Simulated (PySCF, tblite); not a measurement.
# C₄H₁₁GeNO+ (doublet): geometry, infrared bands and EPR parameters

Wanted: the infrared bands and EPR parameters of C₄H₁₁GeNO+ (doublet) (`CCN[C](=[O+])[GeH2][CH3]`), by calculation.

Programs: tblite 0.8.0 and PySCF 2.14.0, with density-fitted response routines of our own. Each step states its level of theory. These are calculated values for one molecule in the gas phase, unless marked as measured. Atoms count from 0, in the outputs and in this text.

### Step 1. Starting geometry

18 atoms, charge 1, multiplicity 2; geometry from: force field or distance geometry start.

Bonds of the start (Å): C0–C1 1.52, C1–N2 1.47, N2–C3 1.42, C3–O4 1.27, C3–Ge5 1.92, Ge5–C6 1.93, C0–H7 1.10, C0–H8 1.12, C0–H9 1.12, C1–H10 1.11, C1–H11 1.12, N2–H12 1.05, Ge5–H13 1.57, Ge5–H14 1.58, C6–H15 1.10, C6–H16 1.12, C6–H17 1.12.

### Step 2. Geometry optimisation with GFN2-xTB

What the job is given:

```
{"job": {"kind": "relax", "xc": "GFN2-xTB", "basis": "xTB"}, "charge": 1, "multiplicity": 2}
C     -2.764400     0.326700     0.291000
C     -2.121900    -0.972800    -0.161800
N     -0.867600    -0.641900    -0.863000
C      0.123600     0.092900    -0.166000
O     -0.007600     0.442600     1.052600
Ge     1.749200     0.534000    -1.088500
C      3.334200     0.124000    -0.061900
H     -2.963700     0.373000     1.376200
H     -2.010200     1.117700     0.061100
H     -3.677300     0.460100    -0.339700
H     -2.822000    -1.554000    -0.794100
H     -1.838900    -1.603500     0.725500
H     -0.740500    -0.921900    -1.861900
H      1.780900    -0.151400    -2.498700
H      1.790600     2.097500    -1.307400
H      3.349600    -0.881200     0.395000
H      4.205900     0.245900    -0.752200
H      3.471400     0.918600     0.717300
```

Started as:

```console
> OMP_NUM_THREADS=1 python probes_run.py task.json out
```

This one command runs all jobs of the session in turn.

**Question.** This job is followed by: GFN2-xTB harmonic vibrations, gas phase; UKS B3LYP, def2-TZVP-core on Ge, pcH-1 on C H N O, non-relativistic, mean-field spin-orbit, GIAO. Predict these results of the whole session: strongest single infrared mode (GFN2-xTB); zero-point energy (GFN2-xTB); g(iso) (B3LYP); ⟨S²⟩; largest a(iso) (averaged by class).

As calculated:

```
                                 quantity                     value
strongest single infrared mode (GFN2-xTB)     1911 cm⁻¹, 474 km/mol
             zero-point energy (GFN2-xTB)             86.4 kcal/mol
                           g(iso) (B3LYP)                   2.01088
                                     ⟨S²⟩        0.754 (exact 0.75)
       largest a(iso) (averaged by class)  1H on H13, H14, 46.7 MHz
```

What this shows: Relaxing lowered the energy by 1.431 eV in 154 steps; the close pair that moved most is C3–Ge5, from 1.920 to 2.205 Å. All 48 modes are real, so the xTB geometry is a minimum. The strongest single mode, at 1911 cm⁻¹, moves mainly C3. Unscaled tight-binding wavenumbers are off by several per cent, some by more. Its intensities can rank the bands wrongly. O4 carries the largest spin population, 0.50 e. The isotropic g lies 8.6 ppt above the free-electron value. The hyperfine terms hold no scalar relativity, which the heavier nuclei need. These values are for one conformer; the search (at its own cheap level) found 2 more, at 0.34, 0.61 kcal/mol, and measured spectra average over such forms.

Wall-clock times with 18 atoms in the input: PySCF, 3.5 min, on one thread of Arm Neoverse V2. The hosts were shared, so the times are rough.
